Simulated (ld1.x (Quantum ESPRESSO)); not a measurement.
# A TM potential for Ni, from input to tests

Do these settings give a usable potential? It is generated, then checked for transferability, scattering, ghosts and hardness.

The numbers are computed with ld1.x (Quantum ESPRESSO) 7.5 (LDA (PW92), scalar-relativistic, spin-unpolarised reference atom).

## (1) Starting point

Typed settings, in words:

| Property | Result |
| --- | --- |
| element | nickel (Ni, Z = 28) |
| type | norm-conserving Troullier–Martins (Kleinman–Bylander form) |
| frozen core | [Ar] |
| valence charge | 10 |
| reference configuration | 3d8 4s2 4p0 |
| partial waves | 4p (bound, empty): rc 2.60 bohr; 3d (bound): rc 1.60 bohr; 4s (bound): rc 2.00 bohr |
| local potential | the s channel |
| core correction | a·sin(br)/r model core inside 1.30 bohr |

An earlier all-electron run gives the scale for the radii.

All-electron outer shells of the reference configuration (LDA (PW92), scalar-relativistic, ld1.x):

```tsv
shell	level (eV)	outermost node (bohr)	outermost maximum (bohr)
3s	-110.50	0.30	0.64
3p	-71.26	0.27	0.65
3d	-9.14	–	0.63
4s	-5.86	0.92	2.21
4p	-1.34	1.00	3.14
```

## (2) Generation

Ni.in

```
 &input
   title='Ni', zed=28., rel=1, dft='PW', iswitch=3,
   config='[Ar] 3d8 4s2 4p0',
   nld=3, rlderiv=2.85, eminld=-3.0, emaxld=5.0, deld=0.02
 /
 &inputp
   pseudotype=2, tm=.true., lloc=0,
   nlcc=.true., rcore=1.30,
   file_pseudopw='Ni.UPF', file_wfcaegen='ae.wfc', file_wfcncgen='nc.wfc', file_beta='beta', file_chi='chi'
 /
3
4P  2  1   0.00   0.00  2.60  2.60  0.0
3D  3  2   8.00   0.00  1.60  1.60  0.0
4S  1  0   2.00   0.00  2.00  2.00  0.0
 &test
   configts(1)='3d8 4s2 4p0'
 /
```

Launch:

```sh
$ ld1.x < Ni.in > Ni.out
```

Output in Ni.out (without the banner and most projector matrices):

```text
     Program LD1 v.7.5
     --------------------------- All-electron run ----------------------------

     Ni
     scalar relativistic calculation

     atomic number is 28.00
     dft =PW   lsd =0 sic =0 latt =0  beta=0.20 tr2=1.0E-14
     Exchange-correlation= PW
                           (   1   4   0   0   0   0   0)
     mesh =1195 r(mesh) =  98.77016 a.u. xmin = -7.00 dx = 0.01250
     1 Ry =  13.60569312 eV, c = 137.03599908

     n l     nl                  e(Ry)          e(Ha)          e(eV)
     1 0     1S 1( 2.00)      -602.3299      -301.1649     -8195.1153
     2 0     2S 1( 2.00)       -72.0161       -36.0081      -979.8293
     2 1     2P 1( 6.00)       -62.0442       -31.0221      -844.1544
     3 0     3S 1( 2.00)        -8.1217        -4.0608      -110.5009
     3 1     3P 1( 6.00)        -5.2375        -2.6187       -71.2598
     3 2     3D 1( 8.00)        -0.6718        -0.3359        -9.1403
     4 0     4S 1( 2.00)        -0.4307        -0.2153        -5.8596
     4 1     4P 1( 0.00)        -0.0983        -0.0492        -1.3374

     final scf error:  6.5E-15 reached in  34 iterations

     Etot =   -3036.119779 Ry,   -1518.059890 Ha,  -41308.514003 eV

     Ekin =    3076.951429 Ry,    1538.475714 Ha,   41864.056897 eV
     Encl =   -7292.255387 Ry,   -3646.127694 Ha,  -99216.188971 eV
     Eh   =    1300.594402 Ry,     650.297201 Ha,   17695.488315 eV
     Exc  =    -121.410223 Ry,     -60.705112 Ha,   -1651.870243 eV

     normalization and overlap integrals

     s(1S/1S) =  1.000000  <r> =   0.0542  <r2> =    0.0039  r(max) =   0.0353
     s(2S/2S) =  1.000000  <r> =   0.2454  <r2> =    0.0711  r(max) =   0.2055
     s(2P/2P) =  1.000000  <r> =   0.2155  <r2> =    0.0570  r(max) =   0.1641
     s(3S/3S) =  1.000000  <r> =   0.7415  <r2> =    0.6357  r(max) =   0.6410
     s(3P/3P) =  1.000000  <r> =   0.7794  <r2> =    0.7184  r(max) =   0.6491
     s(3D/3D) =  1.000000  <r> =   1.0110  <r2> =    1.3883  r(max) =   0.6252
     s(4S/4S) =  1.000000  <r> =   2.7829  <r2> =    9.0566  r(max) =   2.2096
     s(4P/4P) =  1.000000  <r> =   4.2187  <r2> =   21.6092  r(max) =   3.1355

     ------------------------ End of All-electron run ------------------------

     --------------------- Generating NC pseudopotential ---------------------

      Generating local pot.: lloc=0, matching radius rcloc =   2.0000

      Computing core charge for nlcc:

       r > 1.31 : true rho core
       r < 1.31 : rho core = a sin(br)/r    a=   3.63  b=   2.07

      Integrated core pseudo-charge :   2.91

      Wfc   4P  rcut= 2.632  Using Troullier-Martins method

      Wfc   3D  rcut= 1.596  Using Troullier-Martins method

     ------------------- End of pseudopotential generation -------------------

     [... the all-electron block is printed once more ...]


     Computing logarithmic derivative in   2.85498
     Computing logarithmic derivative in   2.85498
     Computing the partial wave expansion
       no projector for channel:   0
     R is outside the sphere for l=    1 j= 0.00
     R is outside the sphere for l=    2 j= 0.00

     ---------------------- Testing the pseudopotential ----------------------

     Ni
     scalar relativistic calculation

     atomic number is 28.00   valence charge is 10.00
     dft =PW   lsd =0 sic =0 latt =0  beta=0.20 tr2=1.0E-14
     mesh =1195 r(mesh) =  98.77016 xmin = -7.00 dx = 0.01250

     n l     nl             e AE (Ry)        e PS (Ry)    De AE-PS (Ry)
     3 2     3D   1( 8.00)       -0.67180       -0.67180        0.00000
     1 0     4S   1( 2.00)       -0.43067       -0.43067        0.00000
     2 1     4P   1( 0.00)       -0.09830       -0.09830       -0.00000

     eps = 8.5E-15  iter = 10

     Etot =   -3036.119779 Ry,   -1518.059890 Ha,  -41308.514003 eV
     Etotps =   -77.170734 Ry,     -38.585367 Ha,   -1049.961331 eV

     Ekin =     101.743357 Ry,      50.871678 Ha,    1384.288889 eV
     Encl =    -112.339994 Ry,     -56.169997 Ha,   -1528.463479 eV
     Ehrt =      70.576257 Ry,      35.288129 Ha,     960.238895 eV
     Ecxc =     -17.441518 Ry,      -8.720759 Ha,    -237.303941 eV
     (Ecc =      -2.975980 Ry,      -1.487990 Ha,     -40.490277 eV)
     Epseu=    -119.708837 Ry,     -59.854418 Ha,   -1628.721696 eV

     ---------------------- End of pseudopotential test ----------------------
```

Wall time 2.1 s (1 thread of Intel Xeon 6975P-C, shared host). This counts the later configuration tests of the new file too.

Partial waves on a coarse radial grid (AE all-electron, PS pseudo):

```
r (bohr)    4s AE   4s PS
   0.130   0.1467  0.0170
   0.260   0.0619  0.0354
   0.390  -0.1691  0.0565
   0.520  -0.2756  0.0819
   0.650  -0.2494  0.1134
   0.780  -0.1454  0.1525
   0.910  -0.0104  0.2006
   1.040   0.1271  0.2577
   1.170   0.2528  0.3226
   1.300   0.3604  0.3914
   1.430   0.4484  0.4591
   1.560   0.5174  0.5200
   1.690   0.5693  0.5696
   1.820   0.6062  0.6062
   1.950   0.6303  0.6303
   2.080   0.6436  0.6436
   2.210   0.6480  0.6480
   2.340   0.6452  0.6452
   2.470   0.6365  0.6365
   2.600   0.6232  0.6232
   2.730   0.6063  0.6063
   2.860   0.5866  0.5866
   2.990   0.5649  0.5649
   3.120   0.5418  0.5418
   3.250   0.5177  0.5177
   3.380   0.4932  0.4932
```

(Part 1 of 2 ends here.)
